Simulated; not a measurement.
This script for a relaxed scan of one distance of FGaHS, SMILES [F][Ga][SH] with the DFT code, driven from Python holds a mistake.

`fgahs.xyz`
```text
4

F     0.22920   -0.19350    1.78790
Ga   -1.03860    0.35800    0.79770
S    -0.23380    0.21770   -1.39480
H     1.09880   -0.44250   -1.21110
```

`relaxed_scan_fgahs.py`:
```python
"""One bond of FGaHS held at set lengths while the rest relaxes."""

import dft as az
import numpy as np

molecule = az.Crystal.molecule_from_extxyz("fgahs.xyz")

calculation = (
    molecule.calculation()
    .basis(gaussian="def2-SVP")
    .functional("B3LYP")
    .spin("collinear", total=1)
    .charge(1)
)
symbols = [site.symbol for site in molecule.cartesian_sites]
pairs = [(0, 1), (1, 2), (2, 3)]
print("held (A)   E (eV)        ", "  ".join(f"{symbols[i]}{i}-{symbols[j]}{j}" for i, j in pairs))
for length in [2.15, 2.34, 2.53, 2.81, 3.16]:
    report = calculation.relax(constraints=[az.DistanceConstraint((1, 2), at=length)], force_tolerance=0.02, max_steps=60).run().report
    xyz = np.array(report["positions_ang"])
    print(f"{length:6.2f} {report['free_energy_ev']:14.5f}  ", "  ".join(f"{np.linalg.norm(xyz[i] - xyz[j]):.3f}" for i, j in pairs))
```

```console
$ python relaxed_scan_fgahs.py
held (A)   E (eV)         F0-Ga1  Ga1-S2  S2-H3
Traceback (most recent call last):
  File "relaxed_scan_fgahs.py", line 19, in <module>
    report = calculation.relax(constraints=[az.DistanceConstraint((1, 2), at=length)], force_tolerance=0.02, max_steps=60).run().report
             ~~~~~~~~~~~~~~~~~~~~~~~~~~~~~~~~~~~~~~~~~~~~~~~~~~~~~~~~~~~~~~~~~~~~~~~~~~~~~~~~~~~~~~~~~~~~~~~~~~~~~~~~~~~~~~~~~^^
  ...
dft.GaussianBasisError: a molecule whose nuclei and cores have a total charge of 57 cannot have a net charge of 1 together with 1 unpaired electrons
```
(Library frames cut from the traceback.)

Find the fault and give the corrected script.

The fault: the net charge is wrong for this system. Mended:

```diff
--- before
+++ after
@@ -12,3 +12,2 @@
     .spin("collinear", total=1)
-    .charge(1)
 )
```

With that change:

```console
$ python relaxed_scan_fgahs.py
held (A)   E (eV)         F0-Ga1  Ga1-S2  S2-H3
DeckWarning: relax.constraints: the input's atoms, or those drawn, lie off the distances that are held; a relaxation that starts there is brought onto them ahead of its first SCF, by positions alone, [...]
  2.15   -65937.19211   1.775  2.150  1.357
  2.34   -65937.26606   1.775  2.340  1.357
  2.53   -65937.09115   1.773  2.530  1.358
  2.81   -65936.74901   1.776  2.810  1.358
  3.16   -65936.45006   1.781  3.160  1.358
```
(Warnings from the package without file and line, shortened, repeats left out.)

What to keep in mind:
- Total energies depend on the basis set; only differences at equal settings carry meaning.
- The energies are electronic: no zero-point or thermal terms, and the basis set is short of its limit.
- The run takes the species as open-shell (spin multiplicity 2), which needn't be its ground state.
- b3lyp holds the VWN-RPA fit, as in Gaussian; the form of ORCA and Turbomole is b3lyp5.
- Finished in 2.3 min on 1 thread of Arm Neoverse V2, with other jobs on the host, peak memory 0.28 GiB.
